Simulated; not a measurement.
# LiHg2: further runs on a relaxed guess, part 2 of 3

Aim: for this structure of LiHg2, compute bands, density of states and charges, tighten the relaxation and test it by its phonons.

DFT PBE, scalar-relativistic, plane waves, PAW. The steps go on from the part before.

## Step 4: A stricter relaxation, on the response runs' mesh and smearing

input.yaml reads:

```yaml
crystal:
  lattice:
    - [4.8655711136, 2.89e-08, 0.0]
    - [-2.4327855818, 4.2137081738, 0.0]
    - [0.0, 0.0, 3.255518]
  atoms:
    - { symbol: Li, position: [0.0, 0.0, 0.0] }
    - { symbol: Hg, position: [0.6666666667, 0.3333333333, 0.641] }
    - { symbol: Hg, position: [0.3333333333, 0.6666666667, 0.359] }
basis:
  ecutwfc: 420
kpoints:
  mp_grid: { grid: [12, 12, 14] }
hamiltonian:
  xc: pbe
scf:
  occupations: { method: fermi_dirac, width: 0.15 }
output:
  forces: true
  stress: true
  eigenvalues: true
relax:
  adjacent_minimum: "off"
  f_tol: 0.001
  max_steps: 60
  cell: { stress_tol: 0.01 }
```

Command:

```console
$ dft run input.yaml --threads 1 --pin off --max-ram 3072MiB --backend cpu --events-out ev --progress --plain --runs-dir out
```

Standard output:

```text
Warning: RAYON_NUM_THREADS=1 ignored (pool sized by the plan → 1); use --threads N
band count auto-derived: 27 (N_el = 43.0; filled up to band 22; 26 by the electrons, moments and atoms)
Engine: dft, x86_64-unknown-linux-gnu
Pseudopotentials: kind: paw
Pseudopotential: Li, paw, valence charge 3, recommended cutoff 420 eV (normal), Li.paw
Pseudopotential: Hg, paw, valence charge 20, recommended cutoff 420 eV (normal), Hg.paw
Functional definition: PBE
  parameter kappa = 0.804
  parameter beta = 0.06672455060314922
  exchange = pbe_x(kappa = kappa, mu = beta*pi^2/3)
  correlation = pbe_c(beta = beta)
Crystal: 3 atoms, lattice volume = 66.745 Å³
Basis set: ecut = 420 eV, 1289 PW (Γ), exchange–correlation on 72×72×48 points (8 copies of the dense FFT grid, shifted against one another)
Bands: 27, of which v1, the nominal top of the filled ones, is band 22 counted from 1 (21 counted from 0)
Symmetry: 12 space group operations
Space group: P-3m1 (ITA 164), of the structure as read, at distance tolerance 4.1e-5 Å
k-points: 224 of 2016
Non-local potential: Li, projectors of the file, l = 0: 3, l = 1: 2, l = 2: 1
Non-local potential: Hg, projectors of the file, l = 0: 3, l = 1: 2, l = 2: 2, l = 3: 1
PAW form: soft (Blöchl's): semilocal exchange-correlation on the pseudo side does not see the compensation charge
PAW one-centre angular grid: Li, 110 points (default); XC on 64 Gauss nodes
PAW one-centre angular grid: Hg, 590 points (default); XC on 64 Gauss nodes
Initial density: superposition of atomic densities (neutral atoms: chi_scale 0, normalization atom), corrected by the library's trained network
Initial wavefunctions: pseudopotential atomic-orbital guess
Functional: x = pbe(κ = 0.804, μ = 0.2195149727645171), c = pbe(β = 0.06672455060314922)
SCF iter   1: F=—  HF=-27832.304086 eV  |F-HF|=—  |Δ(HF+E_count)|=         —  Δρ=1.16e-3  dr2=1.28e-3  ethr=1.77e-3  ⟨swp⟩=5.5  Hψ=23265  notcnv=0
preconditioner: auto → Kerker (q_TF=auto, 2.536 Å⁻¹)  [metal: Δε(μ)=0.042 eV  Ē_g=10.918 eV  σ=0.150 eV  W_gap=0.07  n_scr=20 (ndim 8)  ℏωp=22.7 eV  f_vac=0.000  D(μ)=0.92/eV (n_scr^D=6)]
SCF iter   2: F=—  HF=-27832.305082 eV  |F-HF|=—  |Δ(HF+E_count)|=   9.97e-4  Δρ=7.23e-4  dr2=5.44e-4  ethr=2.97e-6  ⟨swp⟩=2.0  Hψ=10384  notcnv=0
SCF iter   3: F=—  HF=-27832.305018 eV  |F-HF|=—  |Δ(HF+E_count)|=   6.41e-5  Δρ=1.99e-4  dr2=4.04e-5  ethr=1.26e-6  ⟨swp⟩=2.1  Hψ=8799  notcnv=0
SCF iter   4: F=—  HF=-27832.305022 eV  |F-HF|=—  |Δ(HF+E_count)|=   3.53e-6  Δρ=8.18e-5  dr2=8.32e-6  ethr=9.39e-8  ⟨swp⟩=2.0  Hψ=10155  notcnv=0
SCF iter   5: F=—  HF=-27832.305023 eV  |F-HF|=—  |Δ(HF+E_count)|=   7.56e-7  Δρ=2.71e-5  dr2=8.52e-7  ethr=1.93e-8  ⟨swp⟩=1.8  Hψ=6292  notcnv=0
SCF iter   6: F=-27832.305023 eV  HF=-27832.305023 eV  |F-HF|=8.95e-9  |Δ(HF+E_count)|=   1.27e-7  Δρ=8.08e-6  dr2=8.33e-8  ethr=2.33e-10  ⟨swp⟩=3.0  Hψ=21119  notcnv=0
SCF 1 converged in 6 iterations: F = -27832.305023 eV  dr2 = 8.33e-8
relax step   1: F+E_penalty+E_count = -27832.30502272 eV  Δ(F+E_penalty+E_count) = +0.000e0 eV  max|allowed force component| = 1.700e-3 eV/Å  Δτ_max = 0.0000 Å  P = +0.007 GPa  Ω = 66.745 Å³  (6 SCF iters, dr2 threshold 1.00e-7 eV, accepted)
Crystal: 3 atoms, lattice volume = 66.768 Å³
Initial density: handed on by an earlier stage of this run
Initial wavefunctions: those handed on with the density
iter 1 solved again at ethr=3.40e-8 eV; its pass at ethr=3.10e-3 eV (dr2=1.46e-5 eV) is discarded
SCF iter   1: F=—  HF=-27832.305044 eV  |F-HF|=—  |Δ(HF+E_count)|=         —  Δρ=4.24e-5  dr2=9.04e-7  ethr=3.40e-8  ⟨swp⟩=2.2  Hψ=27873  notcnv=0
preconditioner: auto → Kerker (q_TF=auto, 2.535 Å⁻¹)  [metal: Δε(μ)=0.033 eV  Ē_g=10.919 eV  σ=0.150 eV  W_gap=0.05  n_scr=20 (ndim 8)  ℏωp=22.7 eV  f_vac=0.000  D(μ)=0.92/eV (n_scr^D=6)]
SCF iter   2: F=—  HF=-27832.305053 eV  |F-HF|=—  |Δ(HF+E_count)|=   8.72e-6  Δρ=2.48e-5  dr2=3.34e-7  ethr=2.10e-9  ⟨swp⟩=2.2  Hψ=8320  notcnv=0
SCF iter   3: F=-27832.305052 eV  HF=-27832.305052 eV  |F-HF|=1.24e-9  |Δ(HF+E_count)|=   3.52e-8  Δρ=2.53e-6  dr2=5.53e-9  ethr=3.39e-11  ⟨swp⟩=3.2  Hψ=25284  notcnv=0
SCF 2 converged in 3 iterations: F = -27832.305052 eV  dr2 = 5.53e-9
relax step   2: F+E_penalty+E_count = -27832.30505248 eV  Δ(F+E_penalty+E_count) = -2.976e-5 eV  max|allowed force component| = 1.757e-5 eV/Å  Δτ_max = 0.0007 Å  P = +0.005 GPa  Ω = 66.768 Å³  energy of the carried Pulay correction = -5.577e-6 eV  (3 SCF iters, dr2 threshold 1.46e-8 eV, accepted)
Crystal: 3 atoms, lattice volume = 66.800 Å³
iter 1 solved again at ethr=3.27e-8 eV; its pass at ethr=3.10e-3 eV (dr2=1.40e-5 eV) is discarded
SCF iter   1: F=—  HF=-27832.305054 eV  |F-HF|=—  |Δ(HF+E_count)|=         —  Δρ=3.88e-5  dr2=8.90e-7  ethr=3.27e-8  ⟨swp⟩=2.2  Hψ=27887  notcnv=0
preconditioner: auto → Kerker (q_TF=auto, 2.535 Å⁻¹)  [metal: Δε(μ)=0.029 eV  Ē_g=10.916 eV  σ=0.150 eV  W_gap=0.05  n_scr=20 (ndim 8)  ℏωp=22.7 eV  f_vac=0.000  D(μ)=0.92/eV (n_scr^D=6)]
SCF iter   2: F=—  HF=-27832.305058 eV  |F-HF|=—  |Δ(HF+E_count)|=   3.82e-6  Δρ=2.23e-5  dr2=3.14e-7  ethr=2.07e-9  ⟨swp⟩=2.5  Hψ=8719  notcnv=0
SCF iter   3: F=—  HF=-27832.305058 eV  |F-HF|=—  |Δ(HF+E_count)|=   9.35e-9  Δρ=3.83e-6  dr2=1.59e-8  ethr=7.30e-10  ⟨swp⟩=2.8  Hψ=8687  notcnv=0
SCF iter   4: F=-27832.305058 eV  HF=-27832.305058 eV  |F-HF|=6.84e-10  |Δ(HF+E_count)|=  5.38e-10  Δρ=1.33e-6  dr2=1.61e-9  ethr=8.37e-12  ⟨swp⟩=4.5  Hψ=19834  notcnv=0
SCF 3 converged in 4 iterations: F = -27832.305058 eV  dr2 = 1.61e-9
relax step   3: F+E_penalty+E_count = -27832.30505765 eV  Δ(F+E_penalty+E_count) = -5.174e-6 eV  max|allowed force component| = 1.218e-3 eV/Å  Δτ_max = 0.0005 Å  P = -0.003 GPa  Ω = 66.800 Å³  energy of the carried Pulay correction = -1.311e-5 eV  (4 SCF iters, dr2 threshold 3.60e-9 eV, accepted)
Crystal: 3 atoms, lattice volume = 66.747 Å³
iter 1 solved again at ethr=3.44e-8 eV; its pass at ethr=3.10e-3 eV (dr2=1.48e-5 eV) is discarded
SCF iter   1: F=—  HF=-27832.305078 eV  |F-HF|=—  |Δ(HF+E_count)|=         —  Δρ=1.44e-4  dr2=1.09e-5  ethr=3.44e-8  ⟨swp⟩=3.0  Hψ=28396  notcnv=0
preconditioner: auto → Kerker (q_TF=auto, 2.536 Å⁻¹)  [metal: Δε(μ)=0.032 eV  Ē_g=10.918 eV  σ=0.150 eV  W_gap=0.05  n_scr=20 (ndim 8)  ℏωp=22.7 eV  f_vac=0.000  D(μ)=0.92/eV (n_scr^D=6)]
SCF iter   2: F=—  HF=-27832.305088 eV  |F-HF|=—  |Δ(HF+E_count)|=   9.30e-6  Δρ=8.54e-5  dr2=4.26e-6  ethr=2.53e-8  ⟨swp⟩=1.0  Hψ=6048  notcnv=0
SCF iter   3: F=—  HF=-27832.305077 eV  |F-HF|=—  |Δ(HF+E_count)|=   1.11e-5  Δρ=1.18e-5  dr2=1.64e-7  ethr=9.92e-9  ⟨swp⟩=2.2  Hψ=8420  notcnv=0
SCF iter   4: F=—  HF=-27832.305077 eV  |F-HF|=—  |Δ(HF+E_count)|=   1.07e-8  Δρ=5.63e-6  dr2=3.82e-8  ethr=3.82e-10  ⟨swp⟩=2.4  Hψ=8825  notcnv=0
SCF iter   5: F=—  HF=-27832.305077 eV  |F-HF|=—  |Δ(HF+E_count)|=   7.99e-9  Δρ=1.66e-6  dr2=3.01e-9  ethr=8.88e-11  ⟨swp⟩=3.0  Hψ=10497  notcnv=0
SCF iter   6: F=—  HF=-27832.305077 eV  |F-HF|=—  |Δ(HF+E_count)|=  3.78e-10  Δρ=5.28e-7  dr2=1.85e-10  ethr=7.00e-12  ⟨swp⟩=2.0  Hψ=6481  notcnv=0
SCF iter   7: F=-27832.305077 eV  HF=-27832.305077 eV  |F-HF|=7.28e-12  |Δ(HF+E_count)|=  5.82e-11  Δρ=1.19e-7  dr2=9.77e-12  ethr=1.00e-12  ⟨swp⟩=4.1  Hψ=19337  notcnv=0
SCF 4 converged in 7 iterations: F = -27832.305077 eV  dr2 = 9.77e-12
relax step   4: F+E_penalty+E_count = -27832.30507659 eV  Δ(F+E_penalty+E_count) = -1.894e-5 eV  max|allowed force component| = 8.216e-4 eV/Å  Δτ_max = 0.0037 Å  P = +0.016 GPa  Ω = 66.747 Å³  energy of the carried Pulay correction = -3.991e-7 eV  (7 SCF iters, dr2 threshold 9.27e-11 eV, accepted)
Crystal: 3 atoms, lattice volume = 66.785 Å³
iter 1 solved again at ethr=6.26e-8 eV; its pass at ethr=3.10e-3 eV (dr2=2.69e-5 eV) is discarded
SCF iter   1: F=—  HF=-27832.305069 eV  |F-HF|=—  |Δ(HF+E_count)|=         —  Δρ=1.96e-4  dr2=2.00e-5  ethr=6.26e-8  ⟨swp⟩=3.0  Hψ=28669  notcnv=0
preconditioner: auto → Kerker (q_TF=auto, 2.535 Å⁻¹)  [metal: Δε(μ)=0.039 eV  Ē_g=10.914 eV  σ=0.150 eV  W_gap=0.06  n_scr=20 (ndim 8)  ℏωp=22.7 eV  f_vac=0.000  D(μ)=0.92/eV (n_scr^D=6)]
SCF iter   2: F=—  HF=-27832.305072 eV  |F-HF|=—  |Δ(HF+E_count)|=   3.24e-6  Δρ=1.12e-4  dr2=7.17e-6  ethr=4.66e-8  ⟨swp⟩=1.0  Hψ=6048  notcnv=0
SCF iter   3: F=—  HF=-27832.305070 eV  |F-HF|=—  |Δ(HF+E_count)|=   1.82e-6  Δρ=1.42e-5  dr2=2.08e-7  ethr=1.67e-8  ⟨swp⟩=2.1  Hψ=8309  notcnv=0
SCF iter   4: F=—  HF=-27832.305071 eV  |F-HF|=—  |Δ(HF+E_count)|=   7.34e-7  Δρ=6.41e-6  dr2=4.01e-8  ethr=4.84e-10  ⟨swp⟩=2.0  Hψ=8656  notcnv=0
SCF iter   5: F=—  HF=-27832.305071 eV  |F-HF|=—  |Δ(HF+E_count)|=  6.26e-10  Δρ=1.98e-6  dr2=6.40e-9  ethr=9.32e-11  ⟨swp⟩=2.8  Hψ=9805  notcnv=0
SCF iter   6: F=-27832.305071 eV  HF=-27832.305071 eV  |F-HF|=1.27e-10  |Δ(HF+E_count)|=  7.75e-10  Δρ=7.73e-7  dr2=5.89e-10  ethr=1.51e-12  ⟨swp⟩=3.0  Hψ=21075  notcnv=0
SCF 5 converged in 6 iterations: F = -27832.305071 eV  dr2 = 5.89e-10
relax step   5: F+E_penalty+E_count = -27832.30507087 eV  Δ(F+E_penalty+E_count) = +5.723e-6 eV  max|allowed force component| = 5.825e-4 eV/Å  Δτ_max = 0.0049 Å  P = -0.007 GPa  Ω = 66.785 Å³  energy of the carried Pulay correction = -9.530e-6 eV  (6 SCF iters, dr2 threshold 6.51e-10 eV, accepted)
Crystal: 3 atoms, lattice volume = 66.775 Å³
iter 1 solved again at ethr=5.06e-9 eV; its pass at ethr=3.10e-3 eV (dr2=2.18e-6 eV) is discarded
SCF iter   1: F=—  HF=-27832.305071 eV  |F-HF|=—  |Δ(HF+E_count)|=         —  Δρ=6.01e-5  dr2=1.90e-6  ethr=5.06e-9  ⟨swp⟩=3.0  Hψ=28051  notcnv=0
preconditioner: auto → Kerker (q_TF=auto, 2.535 Å⁻¹)  [metal: Δε(μ)=0.036 eV  Ē_g=10.914 eV  σ=0.150 eV  W_gap=0.06  n_scr=20 (ndim 8)  ℏωp=22.7 eV  f_vac=0.000  D(μ)=0.92/eV (n_scr^D=6)]
SCF iter   2: F=—  HF=-27832.305074 eV  |F-HF|=—  |Δ(HF+E_count)|=   3.59e-6  Δρ=3.47e-5  dr2=6.94e-7  ethr=4.41e-9  ⟨swp⟩=1.1  Hψ=6076  notcnv=0
SCF iter   3: F=—  HF=-27832.305074 eV  |F-HF|=—  |Δ(HF+E_count)|=   1.38e-7  Δρ=4.17e-6  dr2=1.64e-8  ethr=1.61e-9  ⟨swp⟩=2.1  Hψ=8361  notcnv=0
SCF iter   4: F=—  HF=-27832.305074 eV  |F-HF|=—  |Δ(HF+E_count)|=   1.36e-9  Δρ=1.84e-6  dr2=3.33e-9  ethr=3.82e-11  ⟨swp⟩=2.0  Hψ=8790  notcnv=0
SCF iter   5: F=—  HF=-27832.305074 eV  |F-HF|=—  |Δ(HF+E_count)|=  3.64e-12  Δρ=5.81e-7  dr2=5.54e-10  ethr=7.74e-12  ⟨swp⟩=2.7  Hψ=9631  notcnv=0
SCF iter   6: F=—  HF=-27832.305074 eV  |F-HF|=—  |Δ(HF+E_count)|=  4.73e-11  Δρ=2.21e-7  dr2=5.36e-11  ethr=1.29e-12  ⟨swp⟩=2.0  Hψ=6661  notcnv=0
SCF iter   7: F=—  HF=-27832.305074 eV  |F-HF|=—  |Δ(HF+E_count)|=  3.64e-12  Δρ=7.45e-8  dr2=4.24e-12  ethr=1.00e-12  ⟨swp⟩=1.0  Hψ=6048  notcnv=0
SCF iter   8: F=-27832.305074 eV  HF=-27832.305074 eV  |F-HF|=7.28e-12  |Δ(HF+E_count)|=  3.64e-12  Δρ=1.71e-8  dr2=1.97e-13  ethr=1.00e-12  ⟨swp⟩=5.0  Hψ=20187  notcnv=0
SCF 6 converged in 8 iterations: F = -27832.305074 eV  dr2 = 1.97e-13
relax step   6: F+E_penalty+E_count = -27832.30507414 eV  Δ(F+E_penalty+E_count) = -3.267e-6 eV  max|allowed force component| = 9.333e-6 eV/Å  Δτ_max = 0.0015 Å  P = -0.000 GPa  Ω = 66.775 Å³  energy of the carried Pulay correction = -7.165e-6 eV  (8 SCF iters, accepted)
Initial wavefunctions: pseudopotential atomic-orbital guess (no wavefunctions were taken with the density)
iter 1 solved again at ethr=7.95e-9 eV; its pass at ethr=3.10e-3 eV (dr2=3.42e-6 eV) is discarded
SCF iter   1: F=—  HF=-27832.305035 eV  |F-HF|=—  |Δ(HF+E_count)|=         —  Δρ=7.48e-5  dr2=8.09e-8  ethr=7.95e-9  ⟨swp⟩=4.0  Hψ=39738  notcnv=0
SCF iter   2: F=—  HF=-27832.305068 eV  |F-HF|=—  |Δ(HF+E_count)|=   3.21e-5  Δρ=3.79e-5  dr2=2.10e-8  ethr=1.88e-10  ⟨swp⟩=2.0  Hψ=9137  notcnv=0
SCF iter   3: F=—  HF=-27832.305077 eV  |F-HF|=—  |Δ(HF+E_count)|=   9.55e-6  Δρ=4.84e-7  dr2=1.89e-10  ethr=4.88e-11  ⟨swp⟩=2.0  Hψ=9139  notcnv=0
SCF iter   4: F=—  HF=-27832.305077 eV  |F-HF|=—  |Δ(HF+E_count)|=  4.37e-11  Δρ=3.21e-7  dr2=1.13e-10  ethr=1.00e-12  ⟨swp⟩=1.0  Hψ=6055  notcnv=0
SCF iter   5: F=—  HF=-27832.305077 eV  |F-HF|=—  |Δ(HF+E_count)|=  4.73e-11  Δρ=1.60e-7  dr2=4.41e-11  ethr=1.00e-12  ⟨swp⟩=1.0  Hψ=6048  notcnv=0
SCF iter   6: F=—  HF=-27832.305077 eV  |F-HF|=—  |Δ(HF+E_count)|=  1.82e-11  Δρ=4.95e-8  dr2=4.07e-12  ethr=1.00e-12  ⟨swp⟩=1.0  Hψ=6048  notcnv=0
SCF iter   7: F=-27832.305077 eV  HF=-27832.305077 eV  |F-HF|=3.64e-12  |Δ(HF+E_count)|=  1.46e-11  Δρ=1.60e-8  dr2=2.08e-13  ethr=1.00e-12  ⟨swp⟩=4.9  Hψ=19945  notcnv=0
SCF 7 converged in 7 iterations: F = -27832.305077 eV  dr2 = 2.08e-13
relax step   7: F+E_penalty+E_count = -27832.30507714 eV  Δ(F+E_penalty+E_count) = -3.002e-6 eV  max|allowed force component| = 1.063e-5 eV/Å  Δτ_max = 0.0000 Å  P = +0.000 GPa  Ω = 66.775 Å³  stress off target by 8.12e-4 GPa  SCF on the basis re-selected at this cell (its energy is not comparable with the rows above)  (7 SCF iters)
basis re-selected at this cell: Δ(F+E_penalty+E_count) = -3.002e-6 eV, ΔP = +0.000 GPa vs the last step (what re-selecting the basis moved, of the pressure what is left beyond the Pulay correction that the steps carried, after the strain that the cell walked since its last selection, with what the two solves' SCF thresholds leave and, on support functions, any second-order correction that the steps lacked; it is no measure of the basis error at this ecutwfc). This SCF's stress stands 8.12e-4 GPa from its target on what of the cell is left free (relax.cell.stress_tol is 1.00e-2 GPa) and its largest allowed force component is 1.06e-5 eV/Å (relax.f_tol is 1.00e-3 eV/Å): within both
SCF converged after 7 iterations
Free energy (F): -27832.305077 eV
Harris-Foulkes:  -27832.305077 eV  (|F-HF|=3.64e-12)
Internal energy: -27832.236928 eV  (E = F + TS)
E sigma→0 (E₀):  -27832.271003 eV
Entropy (-TS):   -0.068149 eV (-22.716 meV/atom)
Fermi energy:    10.975734 eV
--- Per-component energies (eV) ---
  E_band       = -999.273511
  E_kinetic    = 1229.557893
  E_local      = -6227.251145  (includes V_loc(G=0)·N_el)
  E_nonlocal   = 109.564030
  E_hartree    = 2662.159811
  E_xc         = -452.379040
  E_vxc        = -539.462457  (∫ρ·V_xc dr)
  E_paw        = -19909.483927  (= ΣΔE_a)
  E_vpaw       = -896.003309  (= ΣTr[D̂ρ^β])
  E_aug_tail   = 0.001885  (compensation charges beyond the density's cutoff)
  E_ewald      = -5244.406435
  E_smearing   = -0.068149  (= −TS)
  E_closure    = 0.000000  (closes the sum)
  Σ components = -27832.305077   (vs F -27832.305077, Δ=0.00e0)
--- Forces (eV/Å), atoms counted from 1 ---
  atom   1  Li     0.00000000     0.00000000     0.00000000
  atom   2  Hg    -0.00000000     0.00000000     0.00001063
  atom   3  Hg     0.00000000    -0.00000000    -0.00001063
  max |Σ_I F_I| component: 3.70e-17 eV/Å
--- Stress (GPa, compression-positive) ---
        0.000438       0.000000      -0.000000
        0.000000       0.000438      -0.000000
       -0.000000      -0.000000      -0.000812
  P = ⅓ Tr σ = 0.0000 GPa (0.000 kbar)
--- Band table (eV; the first three rows and the last of 224) ---
  k-point 0: bands = ["-104.0382", "-104.0356", "-52.4994", "-52.4994", "-52.4632", "-52.4632", "-52.4441", "-52.4399", "-36.0846", "2.7619", "3.3989", "3.6312", "3.6312", "3.6524", "3.7975", "3.7975", "4.5366", "4.5366", "4.6185", "4.6185", "11.3785", "12.7895", "12.7895", "14.1915", "14.1915", "15.5310", "19.1153"]
  k-point 1: bands = ["-104.0381", "-104.0356", "-52.4993", "-52.4993", "-52.4632", "-52.4632", "-52.4448", "-52.4407", "-36.0845", "2.8380", "3.4470", "3.6122", "3.6122", "3.7000", "3.7819", "3.7819", "4.5190", "4.5190", "4.6321", "4.6321", "11.3940", "12.8939", "12.8939", "14.2502", "14.2502", "15.5364", "17.5384"]
  k-point 2: bands = ["-104.0381", "-104.0356", "-52.4990", "-52.4990", "-52.4632", "-52.4632", "-52.4467", "-52.4429", "-36.0841", "3.0388", "3.5624", "3.5624", "3.5932", "3.7303", "3.7303", "3.8549", "4.4948", "4.4948", "4.6521", "4.6521", "11.4270", "13.1929", "13.1929", "14.4272", "14.4272", "15.4999", "15.9880"]
  k-point 223: bands = ["-104.0366", "-104.0366", "-52.5005", "-52.4844", "-52.4844", "-52.4600", "-52.4527", "-52.4527", "-36.0819", "3.3479", "3.3594", "3.3594", "3.5000", "4.0139", "4.0139", "4.1308", "4.8085", "4.9018", "4.9018", "9.0968", "9.0968", "10.8072", "10.8072", "11.1858", "14.8548", "18.9283", "18.9283"]
--- Relaxed structure (6 steps of the walk, 6 accepted, 1 SCFs on fresh bases) ---
  F+E_penalty+E_count = -27832.30507714 eV   max|allowed force component| = 1.063e-5 eV/Å   (the final SCF, on the basis selected at the relaxed cell)
  cell:  # Å, volume = 66.7749 Å³
    - [4.8583723203158335, 2.8841022462910262e-8, 6.039255772283622e-19]
    - [-2.429186185134975, 4.20747383601615, 2.0698859854928903e-27]
    - [4.0408217960360664e-19, 2.3329695996643627e-19, 3.2666387163313355]
  atoms:
    - { symbol: Li, position: [-1.0201933746093594e-33, 7.70817650298137e-34, 1.1101174195990777e-20] }
    - { symbol: Hg, position: [0.6666666666666666, 0.33333333333333326, 0.6431181689512843] }
    - { symbol: Hg, position: [0.3333333333333333, 0.6666666666666665, 0.3568818310487155] }
```

Wall time 58 s (1 thread of Intel Xeon 6975P-C (Granite Rapids), shared host); peak memory 0.6 GiB.

Step by step:

| step | E - E(step 1) (eV/cell) | largest force component (eV/Å) | pressure (GPa) | volume (Å³) |
| --- | --- | --- | --- | --- |
| 1 | 0.0000 | 0.0017 | 0.01 | 66.74 |
| 2 | 0.0000 | 0.0000 | 0.00 | 66.77 |
| 3 | 0.0000 | 0.0012 | 0.00 | 66.80 |
| 4 | -0.0001 | 0.0008 | 0.02 | 66.75 |
| 5 | 0.0000 | 0.0006 | -0.01 | 66.78 |
| 6 | -0.0001 | 0.0000 | 0.00 | 66.77 |
| 7 | -0.0001 | 0.0000 | 0.00 | 66.77 |

Step 1 is the start. Step 7 repeats the geometry before it on a plane-wave basis chosen anew for that cell, so its energy need not be comparable with the rows above.

|  | before | after | change |
| --- | --- | --- | --- |
| a (Å) | 4.866 | 4.858 | -0.1 % |
| b (Å) | 4.866 | 4.858 | -0.1 % |
| c (Å) | 3.256 | 3.267 | +0.3 % |
| volume (Å³/atom) | 22.25 | 22.26 | 0.0 % |
| shortest distance (Å) | 2.955 | 2.957 | 0.0 % |
| space group (0.01 Å) | P-3m1 | P-3m1 | same |

The run keeps the 12 symmetry operations of the start, so it could not have lowered the symmetry.

(Continued in part 3 of 3.)
